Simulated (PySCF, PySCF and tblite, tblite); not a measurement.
# C₆H₉NO: a path driven as ring inversion, and NMR exchange, part 4 of 4

PySCF and tblite. Atoms count from 0. The steps go on from the part before.

### Step 21. Single-point energy, minimum 2: PBE0/pcSseg-1

The job: settings as JSON, then the geometry in Å.

```
{"job": {"kind": "sp", "xc": "PBE0", "basis": "pcSseg-1", "scf": {"guess": "huckel", "damp": 0.2}, "pop": false}, "charge": 0, "multiplicity": 1}
N      2.465633     1.605006     0.648424
C      1.924317     0.776085     0.076597
C      1.200953    -0.273019    -0.627943
C      0.564343    -1.243544     0.402170
C     -0.928672    -0.932551     0.532734
C     -1.124853     0.580094     0.494818
C     -0.719933     1.089645    -0.894482
O      0.243656     0.257207    -1.518731
H      1.921290    -0.800774    -1.265972
H      1.060509    -1.117695     1.367092
H      0.707488    -2.274237     0.077445
H     -1.472216    -1.381949    -0.301056
H     -1.316551    -1.352047     1.461124
H     -0.502562     1.043930     1.263709
H     -2.162580     0.846798     0.692192
H     -1.572193     1.076601    -1.578670
H     -0.338586     2.118877    -0.829566
```

The program printed:

```text
damping 0.20 in the first 6 cycles
final grid: 137800 points
cycle   1  E = -351.7608204963  dE =  7.334e+00  |g| = 6.757e+00  |ddm| = 9.872e+00
cycle   2  E = -337.0069982348  dE =  1.475e+01  |g| = 8.592e+00  |ddm| = 3.462e+01
cycle   3  E = -312.5838061977  dE =  2.442e+01  |g| = 1.276e+01  |ddm| = 3.510e+01
cycle   4  E = -277.4592815647  dE =  3.512e+01  |g| = 1.329e+01  |ddm| = 2.990e+01
cycle   5  E = -242.2529278736  dE =  3.521e+01  |g| = 1.706e+01  |ddm| = 3.484e+01
cycle   6  E = -199.8035440467  dE =  4.245e+01  |g| = 1.849e+01  |ddm| = 3.107e+01
cycle   7  E = -141.6684458977  dE =  5.814e+01  |g| = 2.216e+01  |ddm| = 3.500e+01
cycle   8  E = -311.3772180732  dE = -1.697e+02  |g| = 1.095e+01  |ddm| = 5.944e+01
cycle   9  E = -339.1041748374  dE = -2.773e+01  |g| = 7.353e+00  |ddm| = 5.670e+01
cycle  10  E = -347.4724494390  dE = -8.368e+00  |g| = 6.607e+00  |ddm| = 2.121e+01
cycle  11  E = -359.2624733512  dE = -1.179e+01  |g| = 3.541e+00  |ddm| = 1.667e+01
cycle  12  E = -363.2005298918  dE = -3.938e+00  |g| = 1.096e+00  |ddm| = 8.190e+00
cycle  13  E = -363.4716280295  dE = -2.711e-01  |g| = 5.061e-01  |ddm| = 1.461e+00
cycle  14  E = -363.5146109720  dE = -4.298e-02  |g| = 2.718e-01  |ddm| = 4.749e-01
cycle  15  E = -363.5268925679  dE = -1.228e-02  |g| = 1.364e-01  |ddm| = 2.556e-01
cycle  16  E = -363.5309039039  dE = -4.011e-03  |g| = 1.612e-02  |ddm| = 9.321e-02
cycle  17  E = -363.5309458336  dE = -4.193e-05  |g| = 8.438e-03  |ddm| = 1.686e-02
cycle  18  E = -363.5309599631  dE = -1.413e-05  |g| = 2.779e-03  |ddm| = 8.489e-03
cycle  19  E = -363.5309614772  dE = -1.514e-06  |g| = 5.991e-04  |ddm| = 2.835e-03
cycle  20  E = -363.5309615516  dE = -7.443e-08  |g| = 2.275e-04  |ddm| = 8.160e-04
cycle  21  E = -363.5309615634  dE = -1.178e-08  |g| = 4.090e-05  |ddm| = 2.408e-04
cycle  22  E = -363.5309615638  dE = -4.027e-10  |g| = 8.851e-06  |ddm| = 4.507e-05
converged SCF energy = -363.5309615638
```

It took 13 s on 1 thread of AMD EPYC 9R45, shared host; peak memory 0.7 GiB.

Key values: HOMO -7.92 eV, LUMO 0.28 eV; dipole 3.48 D.

**Single-point energy, saddle of leg 3: PBE0/pcSseg-1**

The job: settings as JSON, then the geometry in Å.

```
{"job": {"kind": "sp", "xc": "PBE0", "basis": "pcSseg-1", "scf": {"guess": "huckel", "damp": 0.2}, "pop": false}, "charge": 0, "multiplicity": 1}
N      3.259890     1.027733     0.495877
C      2.387817     0.477768     0.002859
C      1.240138    -0.195083    -0.596947
C      0.570950    -1.056928     0.501507
C     -0.947553    -0.943534     0.468589
C     -1.293694     0.539448     0.471971
C     -0.843378     1.132366    -0.854988
O      0.467648     0.789843    -1.268999
H      1.625395    -0.849659    -1.396021
H      0.919729    -0.716347     1.480616
H      0.888467    -2.092965     0.378487
H     -1.348715    -1.413775    -0.432260
H     -1.369361    -1.449645     1.337593
H     -0.784997     1.032489     1.303578
H     -2.366179     0.701617     0.579258
H     -1.525904     0.788962    -1.647074
H     -0.880253     2.227709    -0.824047
```

The program printed:

```text
damping 0.20 in the first 6 cycles
final grid: 137800 points
cycle   1  E = -351.6769220864  dE =  7.466e+00  |g| = 6.717e+00  |ddm| = 9.773e+00
cycle   2  E = -334.0301411271  dE =  1.765e+01  |g| = 9.215e+00  |ddm| = 3.479e+01
cycle   3  E = -308.6230313685  dE =  2.541e+01  |g| = 1.209e+01  |ddm| = 3.593e+01
cycle   4  E = -255.1787466712  dE =  5.344e+01  |g| = 1.451e+01  |ddm| = 4.104e+01
cycle   5  E = -214.1611700466  dE =  4.102e+01  |g| = 1.922e+01  |ddm| = 4.597e+01
cycle   6  E = -154.0124440483  dE =  6.015e+01  |g| = 2.016e+01  |ddm| = 2.856e+01
cycle   7  E = -26.2755528140  dE =  1.277e+02  |g| = 2.489e+01  |ddm| = 2.946e+01
cycle   8  E = -299.0910424717  dE = -2.728e+02  |g| = 1.104e+01  |ddm| = 5.182e+01
cycle   9  E = -301.6634366228  dE = -2.572e+00  |g| = 1.123e+01  |ddm| = 5.350e+01
cycle  10  E = -353.4853015431  dE = -5.182e+01  |g| = 4.858e+00  |ddm| = 2.413e+01
cycle  11  E = -362.2484854898  dE = -8.763e+00  |g| = 2.332e+00  |ddm| = 5.949e+00
cycle  12  E = -363.3179947340  dE = -1.070e+00  |g| = 9.065e-01  |ddm| = 2.357e+00
cycle  13  E = -363.4823381401  dE = -1.643e-01  |g| = 3.860e-01  |ddm| = 8.283e-01
cycle  14  E = -363.5176784560  dE = -3.534e-02  |g| = 1.505e-01  |ddm| = 4.121e-01
cycle  15  E = -363.5189554255  dE = -1.277e-03  |g| = 1.420e-01  |ddm| = 2.100e-01
cycle  16  E = -363.5230896469  dE = -4.134e-03  |g| = 2.387e-02  |ddm| = 9.786e-02
cycle  17  E = -363.5231938273  dE = -1.042e-04  |g| = 1.317e-02  |ddm| = 3.539e-02
cycle  18  E = -363.5232293163  dE = -3.549e-05  |g| = 2.611e-03  |ddm| = 1.221e-02
cycle  19  E = -363.5232305840  dE = -1.268e-06  |g| = 8.383e-04  |ddm| = 2.464e-03
cycle  20  E = -363.5232307298  dE = -1.458e-07  |g| = 1.666e-04  |ddm| = 7.454e-04
cycle  21  E = -363.5232307357  dE = -5.840e-09  |g| = 4.036e-05  |ddm| = 1.695e-04
cycle  22  E = -363.5232307360  dE = -3.730e-10  |g| = 1.374e-05  |ddm| = 4.677e-05
converged SCF energy = -363.5232307360
```

It took 12 s on 1 thread of AMD EPYC 9R45, shared host; peak memory 0.71 GiB.

In short: HOMO -7.80 eV, LUMO 0.40 eV; dipole 4.85 D.

### Step 22. Second level: PBE0/pcSseg-1 + D3(BJ)

The job: settings as JSON, then the geometry in Å.

```
{"job": {"smiles": "N#CC1CCCCO1", "charge": 0, "mult": 1, "motion": "ring", "what": "6-membered ring", "atoms": [2, 3, 4, 5, 6, 7], "ring": [2, 3, 4, 5, 6, 7], "study": "path", "level": {"kind": "nmr", "xc": "PBE0", "basis": "pcSseg-1", "wide": true, "scf": {"guess": "huckel", "damp": 0.2}}, "fields": [60, 200, 700], "first": 2, "seed": 421, "kind": "pathvar"}, "charge": 0, "multiplicity": 1}
N      2.683342     1.179150     0.881214
C      2.045417     0.530486     0.189120
C      1.211308    -0.289147    -0.680701
C      0.415542    -1.294784     0.172022
C     -0.630629    -0.548523     0.997616
C     -1.495059     0.293913     0.061439
C     -0.596972     1.220969    -0.756273
O      0.368968     0.499889    -1.496891
H      1.874958    -0.817741    -1.378420
H      1.100343    -1.849494     0.815561
H     -0.078899    -1.996879    -0.502538
H     -1.246876    -1.258995     1.551033
H     -0.130042     0.102243     1.719494
H     -2.211493     0.889788     0.627010
H     -2.045595    -0.361087    -0.617273
H     -1.172190     1.771727    -1.503055
H     -0.099121     1.940515    -0.089267
```

The program printed:

```text
stationary points (kcal/mol above the start)
  n  kind          group   xTB      DFT    lowest mode
  0  minimum      C1       0.00     0.00     108.1
  1  saddle       C1       9.51    10.72    -223.0
  2  intermediate C1       4.52     6.27     103.3
  3  saddle       C1       5.46     7.17     -93.0
  4  intermediate C1       4.24     5.71      72.0
  5  saddle       C1       8.92    10.99    -166.0
  6  minimum      C1       1.25     1.70     105.6

GFN2-xTB energies: T/K, barrier G, reaction G (kcal/mol), k forward, k back (1/s)
 150.00     9.21     1.11      0.111       4.56
 200.00     9.21     1.10        324   5.18e+03
 250.00     9.22     1.09   3.81e+04   3.45e+05
 298.15     9.25     1.09   8.15e+05    5.1e+06
 350.00     9.31     1.08   8.46e+06   3.98e+07
 400.00     9.38     1.07    4.5e+07   1.72e+08
 500.00     9.58     1.05   4.55e+08   1.31e+09

PBE0/pcSseg-1 + D3(BJ) energies: T/K, barrier G, reaction G (kcal/mol), k forward, k back (1/s)
 150.00    10.43     1.56    0.00101      0.191
 200.00    10.44     1.56       8.44        423
 250.00    10.47     1.55   1.91e+03   4.32e+04
 298.15    10.52     1.54   6.34e+04   8.54e+05
 350.00    10.59     1.53   9.32e+05   8.43e+06
 400.00    10.67     1.52    6.4e+06   4.35e+07
 500.00    10.89     1.50   9.35e+07   4.25e+08
```

It took 3.1 min on 1 thread of AMD EPYC 9R45, shared host; peak memory 0.86 GiB. This counts the runs that the step sums up.

Barriers by level (kcal/mol; entropies in cal/(mol K)). Zero-point and thermal terms come from xTB in every row. ΔG‡ leaves symmetry out; the rate counts one path and all 3 saddles; effective ΔG‡, where given, is the barrier that would give that rate by Eyring's equation alone:

```csv
level,ΔE‡,with zero-point,ΔH‡,ΔS‡,ΔG‡ (298 K),ΔE of reaction,k at 298 K (1/s),effective ΔG‡
GFN2-xTB,9.51,9.31,9.17,-0.3,9.25,1.25,8.2e+05,9.39
PBE0/pcSseg-1 + D3(BJ),10.99,10.50,10.30,-0.7,10.52,1.70,6.3e+04,10.90
```

### Step 23. Results

The summary covers parts 1 to 4.

| quantity | value |
| --- | --- |
| barrier (PBE0/pcSseg-1 + D3(BJ)) | ΔE‡ 11.0, ΔG‡(298 K) 10.5 kcal/mol |
| barrier (GFN2-xTB) | ΔE‡ 9.5 kcal/mol |
| rate at 298 K | 6.3e+04 s⁻¹ |
| end of the path | 1.7 kcal/mol from the start |

In words: DFT puts the top 11.0 kcal/mol above the start (xTB: 9.5); the rate from the DFT barrier is 6.3e+04 s⁻¹ at 298 K. An error of 1.4 kcal/mol changes that rate tenfold.
